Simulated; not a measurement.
# SnPbSe2: the cost of one run

Program: an electronic-structure code. Level of theory: DFT PBE, scalar-relativistic, plane waves, PAW. These are calculated values, not measurements.

## (1) The starting structure

The cell holds 16 atoms (Pb4Se8Sn4): a = 7.046 Å, b = 7.046 Å, c = 7.046 Å, α = 60.00°, β = 60.00°, γ = 60.00°.

The sites of an ideal rock salt lattice, at a guessed lattice constant, take 4 Sn, 4 Pb; 8 Se (sublattices apart by semicolons), with a shake of 0.02 Å. Warren-Cowley parameters of the first shell (negative: unlike neighbours preferred): Pb-Sn +0.00. In a cell this small the draw can fall short of the order aimed at.

Coordinates:

```cif
data_structure
_symmetry_space_group_name_H-M 'P 1'
_symmetry_Int_Tables_number 1
_cell_length_a 7.0463
_cell_length_b 7.0463
_cell_length_c 7.0463
_cell_angle_alpha 60.000
_cell_angle_beta 60.000
_cell_angle_gamma 60.000
_cell_volume 247.38
loop_
_atom_site_label
_atom_site_type_symbol
_atom_site_fract_x
_atom_site_fract_y
_atom_site_fract_z
_atom_site_occupancy
Se1 Se 0.75010 0.75023 0.74983 1
Se2 Se 0.25485 0.74525 0.75027 1
Se3 Se 0.74900 0.25153 0.74655 1
Se4 Se 0.74563 0.75144 0.25218 1
Se5 Se 0.24842 0.24168 0.75219 1
Se6 Se 0.24684 0.74708 0.25012 1
Se7 Se 0.75122 0.24998 0.24982 1
Se8 Se 0.24659 0.24776 0.25324 1
Sn1 Sn 0.50347 0.99833 0.00192 1
Sn2 Sn 0.49428 0.49703 0.00760 1
Sn3 Sn 0.50409 0.00100 0.49673 1
Sn4 Sn 0.50378 0.49231 0.50246 1
Pb1 Pb 0.99938 0.99932 0.00249 1
Pb2 Pb 0.00506 0.50408 0.99333 1
Pb3 Pb 0.99542 0.00139 0.49742 1
Pb4 Pb 0.99914 0.50033 0.50351 1
```

## (2) Relaxing on a coarse mesh

Cell and atoms move without symmetry, on a coarse mesh with loose thresholds.

The input, input.yaml:

```yaml
crystal:
  lattice:
    - [-4.9825, 4.9825, 0.0]
    - [-4.9825, 0.0, 4.9825]
    - [0.0, 4.9825, 4.9825]
  atoms:
    - { symbol: Se, position: [0.7501033267, 0.7502329937, 0.749828383] }
    - { symbol: Se, position: [0.2548464396, 0.7452531247, 0.7502687609] }
    - { symbol: Se, position: [0.7489975631, 0.2515341745, 0.7465508444] }
    - { symbol: Se, position: [0.7456325785, 0.7514400277, 0.2521849023] }
    - { symbol: Se, position: [0.2484247379, 0.2416776113, 0.7521909343] }
    - { symbol: Se, position: [0.2468408393, 0.747081869, 0.2501239766] }
    - { symbol: Se, position: [0.7512226864, 0.2499763944, 0.2498183902] }
    - { symbol: Se, position: [0.2465942273, 0.2477566042, 0.253242731] }
    - { symbol: Sn, position: [0.5034690675, 0.9983266241, 0.0019220431] }
    - { symbol: Sn, position: [0.4942804331, 0.4970306024, 0.0076046134] }
    - { symbol: Sn, position: [0.5040935484, 0.0010003854, 0.4967294984] }
    - { symbol: Sn, position: [0.503782564, 0.4923149635, 0.5024633425] }
    - { symbol: Pb, position: [0.999378522, 0.9993158243, 0.0024856599] }
    - { symbol: Pb, position: [0.0050562279, 0.504079003, 0.9933333113] }
    - { symbol: Pb, position: [0.9954152994, 0.0013929563, 0.4974214871] }
    - { symbol: Pb, position: [0.999139535, 0.5003267031, 0.5035071579] }
  symmetry: { detect: false }
basis:
  ecutwfc: 420
kpoints:
  mp_grid: { grid: [2, 2, 2], shift: [0.5, 0.5, 0.5] }
hamiltonian:
  xc: pbe
scf:
  occupations: { method: gaussian, width: 0.1 }
  lower_state_search: "off"
output:
  forces: true
  stress: true
  eigenvalues: true
relax:
  adjacent_minimum: "off"
  f_tol: 0.04
  max_steps: 50
  cell: { stress_tol: 0.3 }
```

Command:

```bash
> dft run input.yaml --threads 4 --pin off --max-ram 9216MiB --backend cpu --events-out ev --progress --plain --runs-dir out
```

**Question.** How long does this run take on 4 threads of Intel Xeon 6975P-C (Granite Rapids), shared host, and how much memory does it need?

About 2.4 min, with a peak of 1.6 GiB.
